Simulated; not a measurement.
# LiBC3: candidate structures, part 3 of 4

Which of 2 starting structures gives the lowest energy for LiBC3? Each is relaxed alike.

DFT PBE, scalar-relativistic, plane waves, PAW.

## 6. Rough relaxation on the coarse mesh (candidate B)

input.yaml

```yaml
crystal:
  lattice:
    - [-1.6057648774, 1.6057648774, 3.9165563863]
    - [1.6057648774, -1.6057648774, 3.9165563863]
    - [1.6057648774, 1.6057648774, -3.9165563863]
  atoms:
    - { symbol: Li, position: [0.1336, 0.1336, 0.0] }
    - { symbol: B, position: [0.5204, 0.5204, 0.0] }
    - { symbol: C, position: [0.8827, 0.3827, 0.5] }
    - { symbol: C, position: [0.3827, 0.8827, 0.5] }
    - { symbol: C, position: [0.7515, 0.7515, 0.0] }
basis:
  ecutwfc: 420
kpoints:
  mp_grid: { grid: [8, 8, 8] }
hamiltonian:
  xc: pbe
scf:
  occupations: { method: gaussian, width: 0.1 }
  lower_state_search: "off"
output:
  forces: true
  stress: true
  eigenvalues: true
relax:
  adjacent_minimum: "off"
  f_tol: 0.04
  max_steps: 70
  cell: { stress_tol: 0.4 }
```

Command:

```console
dft run input.yaml --threads 1 --pin off --max-ram 2560MiB --backend cpu --events-out ev --progress --plain --runs-dir out
```

Output:

```text
Warning: RAYON_NUM_THREADS=1 ignored (pool sized by the plan → 1); use --threads N
Engine: dft, aarch64-unknown-linux-gnu
Pseudopotentials: kind: paw
Pseudopotential: Li, paw, valence charge 3, recommended cutoff 420 eV (normal), Li.paw
Pseudopotential: B, paw, valence charge 3, recommended cutoff 420 eV (normal), B.paw
Pseudopotential: C, paw, valence charge 4, recommended cutoff 420 eV (normal), C.paw
Functional definition: PBE
  parameter kappa = 0.804
  parameter beta = 0.06672455060314922
  exchange = pbe_x(kappa = kappa, mu = beta*pi^2/3)
  correlation = pbe_c(beta = beta)
Crystal: 5 atoms, lattice volume = 40.395 Å³
Basis set: ecut = 420 eV, 793 PW (Γ), exchange–correlation on 64×64×64 points (8 copies of the dense FFT grid, shifted against one another)
Bands: 14, of which v1, the nominal top of the filled ones, is band 9 counted from 1 (8 counted from 0)
Symmetry: 8 space group operations
Space group: I4mm (ITA 107), of the structure as read, at distance tolerance 3.4e-5 Å
k-points: 59 of 512 (time reversal used)
Non-local potential: Li, projectors of the file, l = 0: 3, l = 1: 2, l = 2: 1
Non-local potential: B, projectors of the file, l = 0: 2, l = 1: 2, l = 2: 1
Non-local potential: C, projectors of the file, l = 0: 2, l = 1: 2, l = 2: 1
PAW form: soft (Blöchl's): semilocal exchange-correlation on the pseudo side does not see the compensation charge
PAW one-centre angular grid: Li, 110 points (default); XC on 64 Gauss nodes
PAW one-centre angular grid: B, 110 points (default); XC on 64 Gauss nodes
PAW one-centre angular grid: C, 110 points (default); XC on 64 Gauss nodes
Initial density: superposition of atomic densities (neutral atoms: chi_scale 0, normalization atom), corrected by the library's trained network
Initial wavefunctions: pseudopotential atomic-orbital guess
Functional: x = pbe(κ = 0.804, μ = 0.2195149727645171), c = pbe(β = 0.06672455060314922)
SCF iter   1: F=—  HF=-1105.288486 eV  |F-HF|=—  |Δ(HF+E_count)|=         —  Δρ=8.68e-3  dr2=3.22e-2  ethr=1.77e-3  ⟨swp⟩=4.5  Hψ=3829  notcnv=0
preconditioner: auto → Kerker (q_TF=auto, 2.384 Å⁻¹)  [metal: Δε(μ)=0.080 eV  Ē_g=10.759 eV  σ=0.100 eV  W_gap=0.43  n_scr=10 (ndim 8)  ℏωp=23.4 eV  f_vac=0.000  D(μ)=1.57/eV (n_scr^D=10)]
SCF iter   2: F=—  HF=-1105.283106 eV  |F-HF|=—  |Δ(HF+E_count)|=   5.38e-3  Δρ=4.52e-3  dr2=7.02e-3  ethr=1.79e-4  ⟨swp⟩=1.0  Hψ=1298  notcnv=0
SCF iter   3: F=—  HF=-1105.282238 eV  |F-HF|=—  |Δ(HF+E_count)|=   8.68e-4  Δρ=1.68e-3  dr2=1.29e-3  ethr=3.90e-5  ⟨swp⟩=2.1  Hψ=1215  notcnv=0
SCF iter   4: F=—  HF=-1105.282179 eV  |F-HF|=—  |Δ(HF+E_count)|=   5.92e-5  Δρ=4.59e-4  dr2=1.04e-4  ethr=7.19e-6  ⟨swp⟩=2.2  Hψ=1272  notcnv=0
SCF iter   5: F=—  HF=-1105.282194 eV  |F-HF|=—  |Δ(HF+E_count)|=   1.51e-5  Δρ=1.17e-4  dr2=6.86e-6  ethr=5.79e-7  ⟨swp⟩=2.1  Hψ=1318  notcnv=0
SCF iter   6: F=—  HF=-1105.282199 eV  |F-HF|=—  |Δ(HF+E_count)|=   5.21e-6  Δρ=2.57e-5  dr2=2.65e-7  ethr=3.81e-8  ⟨swp⟩=2.7  Hψ=1379  notcnv=0
SCF iter   7: F=-1105.282199 eV  HF=-1105.282199 eV  |F-HF|=4.59e-9  |Δ(HF+E_count)|=   6.28e-8  Δρ=5.19e-6  dr2=8.31e-9  ethr=5.56e-10  ⟨swp⟩=5.6  Hψ=3000  notcnv=0
SCF 1 converged in 7 iterations: F = -1105.282199 eV  dr2 = 8.31e-9
relax step   1: F+E_penalty+E_count = -1105.28219918 eV  Δ(F+E_penalty+E_count) = +0.000e0 eV  max|allowed force component| = 3.288e0 eV/Å  Δτ_max = 0.0000 Å  P = -26.630 GPa  Ω = 40.395 Å³  (7 SCF iters, dr2 threshold 1.00e-7 eV, accepted)
Crystal: 5 atoms, lattice volume = 38.809 Å³
Basis set: ecut = 420 eV, 777 PW (Γ), exchange–correlation on 64×64×64 points (8 copies of the dense FFT grid, shifted against one another)
Initial density: handed on by an earlier stage of this run
Initial wavefunctions: those handed on with the density
iter 1 solved again at ethr=2.56e-4 eV; its pass at ethr=3.10e-3 eV (dr2=4.61e-2 eV) is discarded
SCF iter   1: F=—  HF=-1106.400420 eV  |F-HF|=—  |Δ(HF+E_count)|=         —  Δρ=9.40e-3  dr2=4.60e-2  ethr=2.56e-4  ⟨swp⟩=1.0  Hψ=5867  notcnv=0
preconditioner: auto → Kerker (q_TF=auto, 2.400 Å⁻¹)  [metal: Δε(μ)=0.069 eV  Ē_g=11.266 eV  σ=0.100 eV  W_gap=0.37  n_scr=10 (ndim 8)  ℏωp=23.8 eV  f_vac=0.000  D(μ)=0.93/eV (n_scr^D=2)]
SCF iter   2: F=—  HF=-1106.392623 eV  |F-HF|=—  |Δ(HF+E_count)|=   7.80e-3  Δρ=5.13e-3  dr2=1.42e-2  ethr=2.55e-4  ⟨swp⟩=1.0  Hψ=826  notcnv=0
SCF iter   3: F=—  HF=-1106.388689 eV  |F-HF|=—  |Δ(HF+E_count)|=   3.93e-3  Δρ=1.66e-3  dr2=2.29e-3  ethr=7.92e-5  ⟨swp⟩=2.2  Hψ=1301  notcnv=0
SCF iter   4: F=—  HF=-1106.388162 eV  |F-HF|=—  |Δ(HF+E_count)|=   5.27e-4  Δρ=6.14e-4  dr2=1.65e-4  ethr=1.27e-5  ⟨swp⟩=2.6  Hψ=1209  notcnv=0
SCF iter   5: F=—  HF=-1106.388156 eV  |F-HF|=—  |Δ(HF+E_count)|=   5.48e-6  Δρ=1.10e-4  dr2=4.61e-6  ethr=9.14e-7  ⟨swp⟩=2.2  Hψ=1371  notcnv=0
SCF iter   6: F=-1106.388157 eV  HF=-1106.388157 eV  |F-HF|=1.85e-8  |Δ(HF+E_count)|=   1.01e-6  Δρ=2.01e-5  dr2=1.24e-7  ethr=2.78e-9  ⟨swp⟩=5.3  Hψ=3917  notcnv=0
SCF 2 converged in 6 iterations: F = -1106.388157 eV  dr2 = 1.24e-7
relax step   2: F+E_penalty+E_count = -1106.38815747 eV  Δ(F+E_penalty+E_count) = -1.106e0 eV  max|allowed force component| = 2.550e0 eV/Å  Δτ_max = 0.0561 Å  P = -25.624 GPa  Ω = 38.809 Å³  energy of the carried Pulay correction = +3.741e-3 eV  (6 SCF iters, dr2 threshold 5.00e-7 eV, accepted)
Crystal: 5 atoms, lattice volume = 36.231 Å³
Basis set: ecut = 420 eV, 695 PW (Γ), exchange–correlation on 64×64×64 points (8 copies of the dense FFT grid, shifted against one another)
iter 1 solved again at ethr=2.03e-4 eV; its pass at ethr=3.10e-3 eV (dr2=3.66e-2 eV) is discarded
SCF iter   1: F=—  HF=-1107.211390 eV  |F-HF|=—  |Δ(HF+E_count)|=         —  Δρ=9.56e-3  dr2=3.66e-2  ethr=2.03e-4  ⟨swp⟩=1.0  Hψ=5861  notcnv=0
preconditioner: auto → none  [insulator: Δε(μ)=0.223 eV  Ē_g=11.979 eV  σ=0.100 eV  W_gap=0.52  n_scr=10 (ndim 8)  ℏωp=24.7 eV  f_vac=0.000  D(μ)=0.99/eV (n_scr^D=10)  ε∞_Penn≈5.2]
SCF iter   2: F=—  HF=-1107.200759 eV  |F-HF|=—  |Δ(HF+E_count)|=   1.06e-2  Δρ=3.60e-3  dr2=3.63e-3  ethr=2.03e-4  ⟨swp⟩=2.3  Hψ=1294  notcnv=0
SCF iter   3: F=—  HF=-1107.200079 eV  |F-HF|=—  |Δ(HF+E_count)|=   6.81e-4  Δρ=6.75e-4  dr2=8.49e-5  ethr=2.01e-5  ⟨swp⟩=2.9  Hψ=1342  notcnv=0
SCF iter   4: F=—  HF=-1107.200094 eV  |F-HF|=—  |Δ(HF+E_count)|=   1.53e-5  Δρ=1.83e-4  dr2=5.01e-6  ethr=4.72e-7  ⟨swp⟩=2.7  Hψ=1348  notcnv=0
iter 5 did not close the SCF: its close was put off for the readings that it lacked (scf_convergence_deferred on its scf_iter line)
SCF iter   5: F=-1107.200097 eV  HF=-1107.200097 eV  |F-HF|=8.42e-9  |Δ(HF+E_count)|=   2.96e-6  Δρ=2.32e-5  dr2=1.12e-7  ethr=2.78e-8  ⟨swp⟩=2.7  Hψ=1415  notcnv=0
SCF iter   6: F=-1107.200097 eV  HF=-1107.200097 eV  |F-HF|=1.29e-9  |Δ(HF+E_count)|=   4.04e-8  Δρ=4.45e-6  dr2=3.45e-9  ethr=6.22e-10  ⟨swp⟩=2.6  Hψ=2958  notcnv=0
SCF 3 converged in 6 iterations: F = -1107.200097 eV  dr2 = 3.45e-9
relax step   3: F+E_penalty+E_count = -1107.20009707 eV  Δ(F+E_penalty+E_count) = -8.119e-1 eV  max|allowed force component| = 7.265e-1 eV/Å  Δτ_max = 0.0687 Å  P = -17.552 GPa  Ω = 36.231 Å³  energy of the carried Pulay correction = +1.015e-2 eV  (6 SCF iters, dr2 threshold 5.00e-7 eV, accepted)
Crystal: 5 atoms, lattice volume = 33.600 Å³
Basis set: ecut = 420 eV, 663 PW (Γ), exchange–correlation on 64×64×64 points (8 copies of the dense FFT grid, shifted against one another)
iter 1 solved again at ethr=1.93e-4 eV; its pass at ethr=3.10e-3 eV (dr2=3.48e-2 eV) is discarded
SCF iter   1: F=—  HF=-1107.562623 eV  |F-HF|=—  |Δ(HF+E_count)|=         —  Δρ=1.00e-2  dr2=3.49e-2  ethr=1.93e-4  ⟨swp⟩=1.0  Hψ=5976  notcnv=0
preconditioner: auto → Kerker (q_TF=auto, 2.459 Å⁻¹)  [metal: Δε(μ)=0.126 eV  Ē_g=12.601 eV  σ=0.100 eV  W_gap=0.48  n_scr=10 (ndim 8)  ℏωp=25.6 eV  f_vac=0.000  D(μ)=0.93/eV (n_scr^D=10)]
SCF iter   2: F=—  HF=-1107.554656 eV  |F-HF|=—  |Δ(HF+E_count)|=   7.97e-3  Δρ=5.93e-3  dr2=1.30e-2  ethr=1.93e-4  ⟨swp⟩=1.0  Hψ=826  notcnv=0
SCF iter   3: F=—  HF=-1107.549909 eV  |F-HF|=—  |Δ(HF+E_count)|=   4.75e-3  Δρ=1.02e-3  dr2=4.79e-4  ethr=7.21e-5  ⟨swp⟩=2.6  Hψ=1316  notcnv=0
SCF iter   4: F=—  HF=-1107.549831 eV  |F-HF|=—  |Δ(HF+E_count)|=   7.84e-5  Δρ=4.02e-4  dr2=7.38e-5  ethr=2.66e-6  ⟨swp⟩=2.9  Hψ=1352  notcnv=0
SCF iter   5: F=—  HF=-1107.549824 eV  |F-HF|=—  |Δ(HF+E_count)|=   6.48e-6  Δρ=1.17e-4  dr2=5.18e-6  ethr=4.10e-7  ⟨swp⟩=2.0  Hψ=1370  notcnv=0
SCF iter   6: F=—  HF=-1107.549824 eV  |F-HF|=—  |Δ(HF+E_count)|=   4.11e-7  Δρ=4.32e-5  dr2=6.24e-7  ethr=2.88e-8  ⟨swp⟩=2.3  Hψ=1256  notcnv=0
SCF iter   7: F=-1107.549824 eV  HF=-1107.549824 eV  |F-HF|=1.35e-9  |Δ(HF+E_count)|=   8.86e-8  Δρ=8.84e-6  dr2=1.92e-8  ethr=2.78e-9  ⟨swp⟩=4.9  Hψ=3477  notcnv=0
SCF 4 converged in 7 iterations: F = -1107.549824 eV  dr2 = 1.92e-8
relax step   4: F+E_penalty+E_count = -1107.54982377 eV  Δ(F+E_penalty+E_count) = -3.497e-1 eV  max|allowed force component| = 8.367e-2 eV/Å  Δτ_max = 0.0087 Å  P = -5.292 GPa  Ω = 33.600 Å³  energy of the carried Pulay correction = +1.716e-2 eV  (7 SCF iters, dr2 threshold 5.00e-7 eV, accepted)
Crystal: 5 atoms, lattice volume = 32.430 Å³
Basis set: ecut = 420 eV, 631 PW (Γ), exchange–correlation on 64×64×64 points (8 copies of the dense FFT grid, shifted against one another)
iter 1 solved again at ethr=1.14e-4 eV; its pass at ethr=3.10e-3 eV (dr2=2.05e-2 eV) is discarded
SCF iter   1: F=—  HF=-1107.586301 eV  |F-HF|=—  |Δ(HF+E_count)|=         —  Δρ=8.86e-3  dr2=2.03e-2  ethr=1.14e-4  ⟨swp⟩=1.0  Hψ=5937  notcnv=0
preconditioner: auto → Kerker (q_TF=auto, 2.473 Å⁻¹)  [metal: Δε(μ)=0.007 eV  Ē_g=12.827 eV  σ=0.100 eV  W_gap=0.04  n_scr=10 (ndim 8)  ℏωp=26.1 eV  f_vac=0.000  D(μ)=1.07/eV (n_scr^D=10)]
SCF iter   2: F=—  HF=-1107.581860 eV  |F-HF|=—  |Δ(HF+E_count)|=   4.44e-3  Δρ=5.06e-3  dr2=6.26e-3  ethr=1.13e-4  ⟨swp⟩=1.0  Hψ=826  notcnv=0
SCF iter   3: F=—  HF=-1107.579744 eV  |F-HF|=—  |Δ(HF+E_count)|=   2.12e-3  Δρ=1.01e-3  dr2=4.07e-4  ethr=3.48e-5  ⟨swp⟩=2.5  Hψ=1253  notcnv=0
SCF iter   4: F=—  HF=-1107.579643 eV  |F-HF|=—  |Δ(HF+E_count)|=   1.01e-4  Δρ=3.36e-4  dr2=4.57e-5  ethr=2.26e-6  ⟨swp⟩=2.5  Hψ=1325  notcnv=0
SCF iter   5: F=—  HF=-1107.579642 eV  |F-HF|=—  |Δ(HF+E_count)|=   1.36e-6  Δρ=7.63e-5  dr2=2.34e-6  ethr=2.54e-7  ⟨swp⟩=2.6  Hψ=1358  notcnv=0
SCF iter   6: F=-1107.579641 eV  HF=-1107.579641 eV  |F-HF|=3.31e-8  |Δ(HF+E_count)|=   2.70e-7  Δρ=1.87e-5  dr2=1.15e-7  ethr=2.78e-9  ⟨swp⟩=5.6  Hψ=3957  notcnv=0
SCF 5 converged in 6 iterations: F = -1107.579641 eV  dr2 = 1.15e-7
relax step   5: F+E_penalty+E_count = -1107.57964134 eV  Δ(F+E_penalty+E_count) = -2.982e-2 eV  max|allowed force component| = 4.650e-1 eV/Å  Δτ_max = 0.0223 Å  P = +1.826 GPa  Ω = 32.430 Å³  energy of the carried Pulay correction = +2.044e-2 eV  (6 SCF iters, dr2 threshold 5.00e-7 eV, accepted)
Crystal: 5 atoms, lattice volume = 32.718 Å³
Basis set: ecut = 420 eV, 639 PW (Γ), exchange–correlation on 64×64×64 points (8 copies of the dense FFT grid, shifted against one another)
iter 1 solved again at ethr=2.79e-5 eV; its pass at ethr=3.10e-3 eV (dr2=5.03e-3 eV) is discarded
SCF iter   1: F=—  HF=-1107.594343 eV  |F-HF|=—  |Δ(HF+E_count)|=         —  Δρ=4.39e-3  dr2=4.81e-3  ethr=2.79e-5  ⟨swp⟩=1.5  Hψ=5766  notcnv=0
preconditioner: auto → Kerker (q_TF=auto, 2.470 Å⁻¹)  [metal: Δε(μ)=0.055 eV  Ē_g=12.796 eV  σ=0.100 eV  W_gap=0.30  n_scr=10 (ndim 8)  ℏωp=26.0 eV  f_vac=0.000  D(μ)=0.89/eV (n_scr^D=10)]
SCF iter   2: F=—  HF=-1107.593365 eV  |F-HF|=—  |Δ(HF+E_count)|=   9.79e-4  Δρ=2.49e-3  dr2=1.41e-3  ethr=2.67e-5  ⟨swp⟩=1.0  Hψ=826  notcnv=0
SCF iter   3: F=—  HF=-1107.592895 eV  |F-HF|=—  |Δ(HF+E_count)|=   4.69e-4  Δρ=4.19e-4  dr2=6.71e-5  ethr=7.84e-6  ⟨swp⟩=2.4  Hψ=1150  notcnv=0
SCF iter   4: F=—  HF=-1107.592875 eV  |F-HF|=—  |Δ(HF+E_count)|=   2.02e-5  Δρ=1.07e-4  dr2=3.89e-6  ethr=3.73e-7  ⟨swp⟩=2.6  Hψ=1273  notcnv=0
SCF iter   5: F=-1107.592875 eV  HF=-1107.592875 eV  |F-HF|=1.39e-7  |Δ(HF+E_count)|=   1.89e-7  Δρ=2.94e-5  dr2=4.04e-7  ethr=2.78e-9  ⟨swp⟩=6.7  Hψ=4213  notcnv=0
SCF 6 converged in 5 iterations: F = -1107.592875 eV  dr2 = 4.04e-7
relax step   6: F+E_penalty+E_count = -1107.59287523 eV  Δ(F+E_penalty+E_count) = -1.323e-2 eV  max|allowed force component| = 7.544e-2 eV/Å  Δτ_max = 0.0160 Å  P = -0.115 GPa  Ω = 32.718 Å³  energy of the carried Pulay correction = +1.962e-2 eV  (5 SCF iters, dr2 threshold 5.00e-7 eV, accepted)
Crystal: 5 atoms, lattice volume = 32.690 Å³
iter 1 solved again at ethr=4.57e-7 eV; its pass at ethr=3.10e-3 eV (dr2=8.22e-5 eV) is discarded
SCF iter   1: F=—  HF=-1107.593306 eV  |F-HF|=—  |Δ(HF+E_count)|=         —  Δρ=5.67e-4  dr2=8.90e-5  ethr=4.57e-7  ⟨swp⟩=2.2  Hψ=5426  notcnv=0
preconditioner: auto → Kerker (q_TF=auto, 2.470 Å⁻¹)  [metal: Δε(μ)=0.045 eV  Ē_g=12.797 eV  σ=0.100 eV  W_gap=0.25  n_scr=10 (ndim 8)  ℏωp=26.0 eV  f_vac=0.000  D(μ)=0.93/eV (n_scr^D=10)]
SCF iter   2: F=—  HF=-1107.593288 eV  |F-HF|=—  |Δ(HF+E_count)|=   1.86e-5  Δρ=3.15e-4  dr2=2.55e-5  ethr=4.57e-7  ⟨swp⟩=1.3  Hψ=963  notcnv=0
SCF iter   3: F=—  HF=-1107.593279 eV  |F-HF|=—  |Δ(HF+E_count)|=   8.79e-6  Δρ=3.89e-5  dr2=5.80e-7  ethr=1.42e-7  ⟨swp⟩=2.3  Hψ=1163  notcnv=0
SCF iter   4: F=-1107.593279 eV  HF=-1107.593279 eV  |F-HF|=6.21e-9  |Δ(HF+E_count)|=   1.57e-7  Δρ=1.22e-5  dr2=4.44e-8  ethr=2.78e-9  ⟨swp⟩=5.0  Hψ=3712  notcnv=0
SCF 7 converged in 4 iterations: F = -1107.593279 eV  dr2 = 4.44e-8
relax step   7: F+E_penalty+E_count = -1107.59327876 eV  Δ(F+E_penalty+E_count) = -4.035e-4 eV  max|allowed force component| = 1.386e-2 eV/Å  Δτ_max = 0.0024 Å  P = +0.062 GPa  Ω = 32.690 Å³  energy of the carried Pulay correction = +1.970e-2 eV  (4 SCF iters, dr2 threshold 5.00e-7 eV, accepted)
Basis set: ecut = 420 eV, 639 PW (Γ), exchange–correlation on 54×54×54 points (8 copies of the dense FFT grid, shifted against one another)
Initial wavefunctions: pseudopotential atomic-orbital guess (no wavefunctions were taken with the density)
iter 1 solved again at ethr=1.05e-7 eV; its pass at ethr=3.10e-3 eV (dr2=1.89e-5 eV) is discarded
SCF iter   1: F=—  HF=-1107.585195 eV  |F-HF|=—  |Δ(HF+E_count)|=         —  Δρ=5.37e-4  dr2=1.20e-5  ethr=1.05e-7  ⟨swp⟩=3.0  Hψ=6223  notcnv=0
preconditioner: auto → Kerker (q_TF=auto, 2.470 Å⁻¹)  [metal: Δε(μ)=0.046 eV  Ē_g=12.797 eV  σ=0.100 eV  W_gap=0.26  n_scr=10 (ndim 8)  ℏωp=26.0 eV  f_vac=0.000  D(μ)=0.93/eV (n_scr^D=10)]
SCF iter   2: F=—  HF=-1107.585220 eV  |F-HF|=—  |Δ(HF+E_count)|=   2.52e-5  Δρ=2.88e-4  dr2=3.23e-6  ethr=6.66e-8  ⟨swp⟩=2.0  Hψ=1310  notcnv=0
SCF iter   3: F=—  HF=-1107.585231 eV  |F-HF|=—  |Δ(HF+E_count)|=   1.01e-5  Δρ=1.44e-5  dr2=2.64e-8  ethr=1.79e-8  ⟨swp⟩=2.0  Hψ=1310  notcnv=0
SCF iter   4: F=—  HF=-1107.585232 eV  |F-HF|=—  |Δ(HF+E_count)|=   1.31e-6  Δρ=1.79e-6  dr2=1.84e-9  ethr=1.78e-11  ⟨swp⟩=4.7  Hψ=2814  notcnv=0
SCF iter   5: F=-1107.585232 eV  HF=-1107.585232 eV  |F-HF|=3.14e-11  |Δ(HF+E_count)|=  4.48e-10  Δρ=6.31e-7  dr2=1.47e-10  ethr=1.02e-11  ⟨swp⟩=2.0  Hψ=2630  notcnv=0
SCF 8 converged in 5 iterations: F = -1107.585232 eV  dr2 = 1.47e-10
relax step   8: F+E_penalty+E_count = -1107.58523188 eV  Δ(F+E_penalty+E_count) = +8.047e-3 eV  max|allowed force component| = 1.637e-2 eV/Å  Δτ_max = 0.0000 Å  P = -0.232 GPa  Ω = 32.690 Å³  stress off target by 3.84e-1 GPa  SCF on the basis re-selected at this cell (its energy is not comparable with the rows above)  (5 SCF iters)
basis re-selected at this cell: Δ(F+E_penalty+E_count) = +8.047e-3 eV, ΔP = -0.294 GPa vs the last step (what re-selecting the basis moved, of the pressure what is left beyond the Pulay correction that the steps carried, after the strain that the cell walked since its last selection, with what the two solves' SCF thresholds leave and, on support functions, any second-order correction that the steps lacked; it is no measure of the basis error at this ecutwfc). The dense FFT grid was sized anew with the basis: this SCF ran on 27×27×27 points, the steps before it on 32×32×32, so part of this shift can come from that change (see relax.cell in the input reference). This SCF's stress stands 3.84e-1 GPa from its target on what of the cell is left free (relax.cell.stress_tol is 4.00e-1 GPa) and its largest allowed force component is 1.64e-2 eV/Å (relax.f_tol is 4.00e-2 eV/Å): within both
SCF converged after 5 iterations
Free energy (F): -1107.585232 eV
Harris-Foulkes:  -1107.585232 eV  (|F-HF|=3.14e-11)
Internal energy: -1107.580604 eV  (E = F + TS)
E sigma→0 (E₀):  -1107.582918 eV
Entropy (-TS):   -0.004628 eV (-0.926 meV/atom)
Fermi energy:    11.271071 eV
--- Per-component energies (eV) ---
  E_band       = -20.528370
  E_kinetic    = 333.065330
  E_local      = -289.200351  (includes V_loc(G=0)·N_el)
  E_nonlocal   = 59.376622
  E_hartree    = 69.929581
  E_xc         = -187.636327
  E_vxc        = -231.606177  (∫ρ·V_xc dr)
  E_paw        = -394.650226  (= ΣΔE_a)
  E_vpaw       = -32.022992  (= ΣTr[D̂ρ^β])
  E_aug_tail   = 0.000022  (compensation charges beyond the density's cutoff)
  E_ewald      = -698.465253
  E_smearing   = -0.004628  (= −TS)
  E_closure    = 0.000000  (closes the sum)
  Σ components = -1107.585232   (vs F -1107.585232, Δ=0.00e0)
--- Forces (eV/Å), atoms counted from 1 ---
  atom   1  Li     0.00000000     0.00000000    -0.00631099
  atom   2  B     -0.00000000    -0.00000000     0.01637451
  atom   3  C     -0.00000000     0.00000000    -0.00561932
  atom   4  C     -0.00000000    -0.00000000    -0.00561932
  atom   5  C      0.00000000    -0.00000000     0.00117402
  max |Σ_I F_I| component: 1.10e-6 eV/Å
--- Stress (GPa, compression-positive) ---
       -0.155788       0.000000      -0.000000
        0.000000      -0.155788       0.000000
       -0.000000       0.000000      -0.384467
  P = ⅓ Tr σ = -0.2320 GPa (-2.320 kbar)
--- Band table (eV; the first three rows and the last of 59) ---
  k-point 0: bands = ["-35.7248", "-7.7752", "2.8701", "3.6143", "3.6143", "4.4519", "5.0787", "8.7347", "8.7347", "9.7619", "10.2600", "14.8853", "14.8853", "18.5758"]
  k-point 1: bands = ["-35.7228", "-7.4319", "1.8771", "1.9994", "3.5526", "4.7904", "6.9192", "7.6334", "7.7935", "11.2415", "11.5856", "14.1274", "15.9191", "19.1416"]
  k-point 2: bands = ["-35.7180", "-6.4087", "0.1937", "0.5336", "3.2767", "5.3301", "5.3346", "5.6977", "10.7407", "13.1249", "13.8583", "14.6282", "18.0602", "18.9384"]
  k-point 58: bands = ["-35.7220", "-6.9224", "-1.8000", "2.6240", "2.6240", "4.3854", "9.2186", "10.8899", "10.8899", "10.9140", "12.2592", "17.7336", "17.7336", "19.4226"]
--- Relaxed structure (7 steps of the walk, 7 accepted, 1 SCFs on fresh bases) ---
  F+E_penalty+E_count = -1107.58523188 eV   max|allowed force component| = 1.637e-2 eV/Å   (the final SCF, on the basis selected at the relaxed cell)
  cell:  # Å, volume = 32.6900 Å³
    - [-1.5844392617258478, 1.5844392617258478, 3.2553954830330567]
    - [1.5844392617258478, -1.5844392617258478, 3.2553954830330567]
    - [1.5844392617258478, 1.5844392617258478, -3.2553954830330567]
  atoms:
    - { symbol: Li, position: [0.1360764234760408, 0.1360764234760408, -1.2792255087752024e-34] }
    - { symbol: B, position: [0.5043659927775631, 0.5043659927775631, -7.711591764327556e-34] }
    - { symbol: C, position: [0.8836750611225463, 0.3836750611225463, 0.4999999999999999] }
    - { symbol: C, position: [0.3836750611225463, 0.8836750611225463, 0.4999999999999999] }
    - { symbol: C, position: [0.763107461501303, 0.763107461501303, 6.334016747643201e-34] }
```

Wall time 36 s (1 thread of Arm Neoverse V1, shared host); peak memory 0.37 GiB.

Step by step:

```
step  E - E(step 1) (eV/cell)  largest force component (eV/Å)  pressure (GPa)  volume (Å³)
   1                   0.0000                          3.2878          -26.63        40.40
   2                  -1.1060                          2.5502          -25.62        38.81
   3                  -1.9179                          0.7265          -17.55        36.23
   4                  -2.2676                          0.0837           -5.29        33.60
   5                  -2.2974                          0.4650            1.83        32.43
   6                  -2.3107                          0.0754           -0.11        32.72
   7                  -2.3111                          0.0139            0.06        32.69
   8                  -2.3030                          0.0164           -0.23        32.69
```

Step 1 is the start. Step 8 repeats the geometry before it on a plane-wave basis chosen anew for that cell, so its energy need not be comparable with the rows above.

Lengths and angles in the start's conventional setting:

|  | before | after | change |
| --- | --- | --- | --- |
| a (Å) | 3.212 | 3.169 | -1.3 % |
| b (Å) | 3.212 | 3.169 | -1.3 % |
| c (Å) | 7.833 | 6.511 | -16.9 % |
| volume (Å³/atom) | 8.08 | 6.54 | -19.1 % |
| shortest distance (Å) | 1.810 | 1.685 | -6.9 % |
| space group (0.01 Å) | I4mm | I4mm | same |

Forces and stress were held to the start's 8 operations: a distortion of lower symmetry was not tested.

[end of part 3 of 4]
